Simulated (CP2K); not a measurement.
**MNDO run of C3H8AlB (SMILES B[C]1([AlH2])CC1)**

Aim: the vertical electron affinity of C3H8AlB at MNDO, from 2 runs. 

Program for the calculation: CP2K 2026.2.

2 further runs of the same task are left out: 1 that didn't finish, 1 set aside as unsound or not needed.

**1. The system as given**

The species is C3H8AlB (13 atoms), meant as a singlet with charge 0. As SMILES, `B[C]1([AlH2])CC1`. The shape comes from a force field and isn't a relaxed structure.

Bond lengths: B1–C2 1.530 Å, C2–Al3 1.999 Å, C2–C4 1.557 Å, C2–C5 1.532 Å, C4–C5 1.464 Å, B1–H6 1.226 Å, B1–H7 1.195 Å, Al3–H8 1.611 Å, Al3–H9 1.635 Å, C4–H10 1.102 Å, C4–H11 1.103 Å, C5–H12 1.118 Å, C5–H13 1.060 Å. Some angles: B1–C2–Al3 119.3°, B1–C2–C4 115.7°, B1–C2–C5 114.9°, Al3–C2–C4 117.3°, Al3–C2–C5 117.7°, C4–C2–C5 56.6°, C2–C4–C5 60.9°, C2–C5–C4 62.6°, C2–B1–H6 124.3°, C2–B1–H7 121.6°.

**2. The energy at MNDO**

Contents of run.inp:

```
&GLOBAL
 PROJECT run
 RUN_TYPE ENERGY
 PRINT_LEVEL MEDIUM
&END GLOBAL
&FORCE_EVAL
 METHOD QS
 &DFT
  ! Quickstep
  &QS
   METHOD MNDO
   EPS_DEFAULT 1.0E-10
   &SE
    &COULOMB
     CUTOFF [angstrom] 50
     RC_RANGE [angstrom] 0
    &END COULOMB
    &EXCHANGE
     CUTOFF [angstrom] 50
     RC_RANGE [angstrom] 0
    &END EXCHANGE
   &END SE
  &END QS
  &POISSON
   PERIODIC NONE
   POISSON_SOLVER ANALYTIC
  &END POISSON
  ! self-consistent field
  &SCF
   SCF_GUESS ATOMIC
   EPS_SCF 1.0E-06
   MAX_SCF 100
   ADDED_MOS 2
   &DIAGONALIZATION
    ALGORITHM STANDARD
   &END DIAGONALIZATION
   &MIXING
    METHOD DIRECT_P_MIXING
    ALPHA 0.4
   &END MIXING
  &END SCF
  ! extra output
  &PRINT
   &MOMENTS
    PERIODIC F
    REFERENCE COM
    MAX_MOMENT 1
   &END MOMENTS
   &MO ON
    ENERGIES T
    OCCUPATION_NUMBERS T
    NDIGITS 6
    &EACH
     QS_SCF 0
    &END EACH
    ADD_LAST NUMERIC
   &END MO
   &HIRSHFELD OFF
   &END HIRSHFELD
  &END PRINT
 &END DFT
 &SUBSYS
  &CELL
   ABC 20.3 21 21
   PERIODIC NONE
  &END CELL
  &COORD
   B     -1.165400     1.253800    -0.165600
   C     -0.198500     0.090100     0.060000
   Al    -0.591600    -1.244700     1.495000
   C      0.548700    -0.422500    -1.206500
   C      1.271000     0.404500    -0.238500
   H     -0.848900     2.326600    -0.668100
   H     -2.344600     1.127100    -0.015400
   H      0.089500    -2.700300     1.388200
   H     -1.230600    -0.752900     2.916800
   H      0.247300     0.099700    -2.128700
   H      0.755800    -1.504900    -1.172000
   H      1.519100     1.437000    -0.588400
   H      1.968600    -0.148100     0.338100
  &END COORD
  &TOPOLOGY
   &CENTER_COORDINATES
   &END CENTER_COORDINATES
  &END TOPOLOGY
 &END SUBSYS
&END FORCE_EVAL
```

Launch:

```bash
$ OMP_NUM_THREADS=1 cp2k.psmp run.inp > run.out
```

The program printed:

```text
CP2K| version string:                                       CP2K version 2026.2
[...]
 GLOBAL| Method name                                                        CP2K
[...]
 GLOBAL| Run type                                                         ENERGY
[...]
                             - Atoms:                                         13
[...]
                             - Spherical basis functions:                     28
[...]
 Number of electrons:                                                         26
[...]
     1 P_Mix/Diag. 0.40E+00    0.0     0.78906041       -14.5533624243 -1.46E+01
[...]
    16 DIIS/Diag.  0.24E-06    0.0     0.00000079       -22.5087529109 -1.80E-11
  *** SCF run converged in    16 steps ***
  Core-core repulsion energy [eV]:                           1702.94958277446494
  Core Hamiltonian energy [eV]:                              -896.58581713947092
  Two-electron integral energy [eV]:                        -2837.71616244930055
  Electronic energy [eV]:                                   -2315.44389836412120
  Total energy [eV]:                                         -612.49431558965625
  Atomic reference energy [eV]:                               615.18989345153500
  Heat of formation [kcal/mol]:                                62.16150714350761
[...]
 SE_DIPOLE| Moment [Debye]         -0.34230964       0.83473056       0.46363812
 SE_DIPOLE| Derivative [a.u.]       0.00000000       0.00000000       0.00000000
 ENERGY| Total FORCE_EVAL ( QS ) energy [hartree]            -22.508752910855073
[...]
```

Wall time 0.4 s (1 thread of Arm Neoverse N1, shared host); peak memory 0.14 GiB.

**3. The doublet anion, same level**

Contents of mol.inp:

```
&FORCE_EVAL
   METHOD Quickstep
   &DFT
      CHARGE -1
      MULTIPLICITY 2
      UKS T
      ! Quickstep
      &QS
         METHOD MNDO
         EPS_DEFAULT 1.0E-10
         &SE
            &COULOMB
               CUTOFF [angstrom] 50
               RC_RANGE [angstrom] 0
            &END COULOMB
            &EXCHANGE
               CUTOFF [angstrom] 50
               RC_RANGE [angstrom] 0
            &END EXCHANGE
         &END SE
      &END QS
      ! no periodic images
      &POISSON
         PERIODIC NONE
         POISSON_SOLVER ANALYTIC
      &END POISSON
      ! SCF settings
      &SCF
         SCF_GUESS ATOMIC
         EPS_SCF 1.0E-06
         MAX_SCF 100
         &DIAGONALIZATION
            ALGORITHM STANDARD
         &END DIAGONALIZATION
         &MIXING
            METHOD DIRECT_P_MIXING
            ALPHA 0.4
         &END MIXING
      &END SCF
      ! extra output
      &PRINT
         &MOMENTS
            PERIODIC F
            REFERENCE COM
            MAX_MOMENT 1
         &END MOMENTS
         &MO ON
            ENERGIES T
            OCCUPATION_NUMBERS T
            NDIGITS 6
            &EACH
               QS_SCF 0
            &END EACH
            ADD_LAST NUMERIC
         &END MO
         &HIRSHFELD OFF
         &END HIRSHFELD
      &END PRINT
   &END DFT
   &SUBSYS
      &CELL
         ABC 20.3 21 21
         PERIODIC NONE
      &END CELL
      &COORD
         B     -1.165400     1.253800    -0.165600
         C     -0.198500     0.090100     0.060000
         Al    -0.591600    -1.244700     1.495000
         C      0.548700    -0.422500    -1.206500
         C      1.271000     0.404500    -0.238500
         H     -0.848900     2.326600    -0.668100
         H     -2.344600     1.127100    -0.015400
         H      0.089500    -2.700300     1.388200
         H     -1.230600    -0.752900     2.916800
         H      0.247300     0.099700    -2.128700
         H      0.755800    -1.504900    -1.172000
         H      1.519100     1.437000    -0.588400
         H      1.968600    -0.148100     0.338100
      &END COORD
      &TOPOLOGY
         &CENTER_COORDINATES
         &END CENTER_COORDINATES
      &END TOPOLOGY
   &END SUBSYS
&END FORCE_EVAL

&GLOBAL
   PROJECT mol
   RUN_TYPE ENERGY
   PRINT_LEVEL MEDIUM
&END GLOBAL
```

Launch:

```bash
$ OMP_NUM_THREADS=1 cp2k.psmp -i mol.inp > mol.out 2>&1
```

The program printed:

```text
CP2K| version string:                                       CP2K version 2026.2
[...]
 GLOBAL| Method name                                                        CP2K
[...]
 GLOBAL| Run type                                                         ENERGY
[...]
                             - Atoms:                                         13
[...]
                             - Spherical basis functions:                     28
[...]
 Number of electrons:                                                         14
[...]
     1 P_Mix/Diag. 0.40E+00    0.0     0.53296850       -14.6865217917 -1.47E+01
[...]
    35 DIIS/Diag.  0.15E-06    0.0     0.00000040       -22.5265146228 -2.02E-12
  *** SCF run converged in    35 steps ***
  Core-core repulsion energy [eV]:                           1702.94958277446494
  Core Hamiltonian energy [eV]:                              -911.18780506438475
  Two-electron integral energy [eV]:                        -2809.47882812545413
  Electronic energy [eV]:                                   -2315.92721912711158
  Total energy [eV]:                                         -612.97763635264664
  Atomic reference energy [eV]:                               615.18989345153500
  Heat of formation [kcal/mol]:                                51.01586468734946
[...]
 SE_DIPOLE| Moment [Debye]         -3.32229050      -3.31458508       4.44871031
 SE_DIPOLE| Derivative [a.u.]       0.00000000       0.00000000       0.00000000
 ENERGY| Total FORCE_EVAL ( QS ) energy [hartree]            -22.526514622848048
[...]
```

Run time: 0.48 s. Hardware: 1 thread of Arm Neoverse N1, shared host; peak memory 0.14 GiB.

**4. What came out**

At MNDO:

| quantity | value |
| --- | --- |
| singlet C3H8AlB: total energy | -22.50875 Eh |
| singlet C3H8AlB: dipole moment | 1.01 D |
| singlet C3H8AlB: HOMO energy | -10.30 eV |
| singlet C3H8AlB: LUMO energy | -0.24 eV |
| singlet C3H8AlB: HOMO–LUMO gap | 10.06 eV |
| singlet C3H8AlB: heat of formation | 62.2 kcal/mol |
| doublet anion: total energy | -22.52651 Eh |
| doublet anion: HOMO energy (highest over α and β) | -0.74 eV |
| doublet anion: heat of formation | 51.0 kcal/mol |
| vertical electron affinity (to the doublet anion) | 0.483 eV |

In words: At fixed nuclei the extra electron is bound by 0.48 eV (46.6 kJ/mol). A minimal valence basis can't be trusted even for the sign of an electron affinity.
